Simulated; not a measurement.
# Rf⁴⁺ in [Rn] 5f13.75 7p0.25: an all-electron calculation

Aim: the levels, the sizes of the orbitals and the parts of the energy of the rutherfordium ion Rf4+.

Method: Dirac Kohn-Sham, PBEsol, spin-unpolarised, spherical densities, finite nucleus; open shells are shared between the two j in proportion to 2j + 1. Code: a radial shooting solver on a logarithmic mesh, Libxc functionals.

## Step 1: Starting point

```
element            : rutherfordium (Z = 104)
charge             : +4
electrons          : 100
configuration      : [Rn] 5f13.75 7p0.25
nuclear rms radius : 5.9532 fm
```

In the logs a row gives level, spin channel, occupation and eigenvalue; Etot, Ekin, Encl (electron-nucleus), Eh (Hartree) and Exc are energies, all in hartree; err is the last residual, it the number of iterations.

## Step 2: The run

Input:

```text
Z 104
configuration [Rn] 5f13.75 7p0.25 7s0 6d0
relativity Dirac
functional pbe_sol,pbe_sol
spin unpolarised
j_filling average
nucleus finite rms 5.9532 fm
c 137.035999084
```

Launch:

```sh
$ python run_ks.py task.json out
```

This one command runs every case of the session in turn.

The program printed:

```text
1s1/2   1   2.0000       -5773.85635710
2s1/2   1   2.0000       -1133.99671773
2p1/2   1   2.0000       -1100.68120335
2p3/2   1   4.0000        -836.53137904
3s1/2   1   2.0000        -298.14955813
3p1/2   1   2.0000        -282.32349015
3p3/2   1   4.0000        -219.55224581
3d3/2   1   4.0000        -194.68616213
3d5/2   1   6.0000        -183.02137170
4s1/2   1   2.0000         -82.31427802
4p1/2   1   2.0000         -74.80262630
4p3/2   1   4.0000         -57.46205148
4d3/2   1   4.0000         -45.65566836
4d5/2   1   6.0000         -42.65477399
4f5/2   1   6.0000         -27.09594987
4f7/2   1   8.0000         -26.24314808
5s1/2   1   2.0000         -20.64460593
5p1/2   1   2.0000         -17.44775603
5p3/2   1   4.0000         -12.78920532
5d3/2   1   4.0000          -8.11863267
5d5/2   1   6.0000          -7.43795152
5f5/2   1   5.8929          -2.20050915
5f7/2   1   7.8571          -2.08851195
6s1/2   1   2.0000          -4.31607504
6p1/2   1   2.0000          -3.30737188
6p3/2   1   4.0000          -2.51663191
7p1/2   1   0.0833          -1.09433153
7p3/2   1   0.1667          -0.94887483
7s1/2   1   0.0000          -1.34848390
6d3/2   1   0.0000          -1.40153962
6d5/2   1   0.0000          -1.33686588
Etot -38701.04662352231
Ekin 51331.60863034002
Encl -103433.48578908751
Eh 13996.328547818557
Exc -595.4980125933738
err 9.712842982326401e-09
it 15
```

Residual by iteration: 3.8e+01, 2.0e+01, 2.3e+00, 2.0e+00, 3.9e-01, 7.4e-02, 3.8e-03, 5.1e-03, 5.2e-04, 1.9e-04, 7.2e-05, 6.2e-06, 4.3e-08, 9.7e-09, 9.7e-09.

## Step 3: Orbitals and density

From the orbitals of this run (lengths in bohr):

| level | occupation | energy (eV) | <r> | outermost maximum (interpolated) | 90 % within | nodes |
| --- | --- | --- | --- | --- | --- | --- |
| 1s1/2 | 2 | -157115 | 0.01125 | 0.00636 | 0.0212 | 0 |
| 2s1/2 | 2 | -30858 | 0.04626 | 0.0398 | 0.0741 | 1 |
| 2p1/2 | 2 | -29951 | 0.03663 | 0.0271 | 0.0632 | 0 |
| 2p3/2 | 4 | -22763 | 0.04864 | 0.0378 | 0.0792 | 0 |
| 3s1/2 | 2 | -8113.1 | 0.1214 | 0.113 | 0.180 | 2 |
| 3p1/2 | 2 | -7682.4 | 0.1130 | 0.104 | 0.172 | 1 |
| 3p3/2 | 4 | -5974.3 | 0.1344 | 0.125 | 0.202 | 1 |
| 3d3/2 | 4 | -5297.7 | 0.1151 | 0.0949 | 0.179 | 0 |
| 3d5/2 | 6 | -4980.3 | 0.1211 | 0.100 | 0.187 | 0 |
| 4s1/2 | 2 | -2239.9 | 0.2613 | 0.251 | 0.375 | 3 |
| 4p1/2 | 2 | -2035.5 | 0.2576 | 0.246 | 0.374 | 2 |
| 4p3/2 | 4 | -1563.6 | 0.2978 | 0.285 | 0.429 | 2 |
| 4d3/2 | 4 | -1242.4 | 0.2904 | 0.271 | 0.429 | 1 |
| 4d5/2 | 6 | -1160.7 | 0.3016 | 0.281 | 0.445 | 1 |
| 4f5/2 | 6 | -737.32 | 0.2826 | 0.233 | 0.433 | 0 |
| 4f7/2 | 8 | -714.11 | 0.2880 | 0.237 | 0.440 | 0 |
| 5s1/2 | 2 | -561.77 | 0.5259 | 0.506 | 0.741 | 4 |
| 5p1/2 | 2 | -474.78 | 0.5388 | 0.514 | 0.765 | 3 |
| 5p3/2 | 4 | -348.01 | 0.6222 | 0.590 | 0.883 | 3 |
| 5d3/2 | 4 | -220.92 | 0.6728 | 0.620 | 0.975 | 2 |
| 5d5/2 | 6 | -202.40 | 0.7004 | 0.643 | 1.02 | 2 |
| 6s1/2 | 2 | -117.45 | 1.137 | 1.05 | 1.61 | 5 |
| 6p1/2 | 2 | -89.998 | 1.242 | 1.12 | 1.78 | 4 |
| 6p3/2 | 4 | -68.481 | 1.481 | 1.33 | 2.12 | 4 |
| 5f5/2 | 5.89286 | -59.879 | 0.9140 | 0.734 | 1.42 | 1 |
| 5f7/2 | 7.85714 | -56.831 | 0.9400 | 0.750 | 1.47 | 1 |
| 6d3/2 | 0 | -38.138 | 1.951 | 1.67 | 2.87 | 3 |
| 7s1/2 | 0 | -36.694 | 2.574 | 2.38 | 3.62 | 6 |
| 6d5/2 | 0 | -36.378 | 2.040 | 1.75 | 2.99 | 3 |
| 7p1/2 | 0.0833333 | -29.778 | 2.919 | 2.70 | 4.12 | 5 |
| 7p3/2 | 0.166667 | -25.820 | 3.339 | 3.14 | 4.69 | 5 |

The radial density on a logarithmic grid:

| r (bohr) | 4πr²ρ (e/bohr) |
| --- | --- |
| 0.000485 | 19.32 |
| 0.000777 | 34.50 |
| 0.00126 | 59.21 |
| 0.00201 | 94.23 |
| 0.00323 | 136.0 |
| 0.00521 | 169.6 |
| 0.00836 | 172.2 |
| 0.0134 | 152.0 |
| 0.0217 | 169.2 |
| 0.0347 | 207.3 |
| 0.0557 | 172.8 |
| 0.0900 | 203.0 |
| 0.144 | 154.6 |
| 0.231 | 157.3 |
| 0.374 | 78.33 |
| 0.599 | 57.90 |
| 0.960 | 29.40 |
| 1.55 | 8.785 |
| 2.49 | 0.7529 |
| 3.99 | 0.06910 |

Slater integrals of the outer shells (eV):

| integral | shells | value |
| --- | --- | --- |
| F0 | 7p3/2, 7p3/2 | 7.318 |
| F2 | 7p3/2, 7p3/2 | 4.061 |
| F0 | 7p3/2, 7p1/2 | 7.766 |
| F2 | 7p3/2, 7p1/2 | 4.192 |
| G0 | 7p3/2, 7p1/2 | 6.849 |
| G2 | 7p3/2, 7p1/2 | 3.896 |
| F0 | 7p3/2, 5f7/2 | 9.460 |
| F2 | 7p3/2, 5f7/2 | 1.777 |
| G2 | 7p3/2, 5f7/2 | 0.483 |
| G4 | 7p3/2, 5f7/2 | 0.438 |

X-ray form factor f at sin θ/λ (1/Å): 0.05: 99.18, 0.15: 93.42, 0.25: 84.59, 0.4: 70.94, 0.6: 57.12, 1: 41.01, 1.5: 29.71.

## Step 4: What came out

```
                        quantity                   value
                    total energy     -38701.0466 hartree
exchange-correlation share of it                  1.54 %
                            −T/E                  1.3264
          highest occupied level       7p3/2, -25.820 eV
    most extended occupied level  7p3/2, <r> = 3.34 bohr
 radius at density 0.001 e/bohr³               3.36 bohr
    maxima of the radial density                       5
```

**Reading.** 7 principal shells are occupied and 5 maxima appear in the radial density; where shells overlap, one shows as a shoulder or not at all. −T/E is 1.326: with relativity the kinetic term as defined here no longer equals −E. This is not the tabulated ground configuration, so its levels and sizes aren't those of the ground state, and no measured value stands beside it.

Cost: the run behind this needed 0.3 s (wall time) on one thread (processor not recorded).
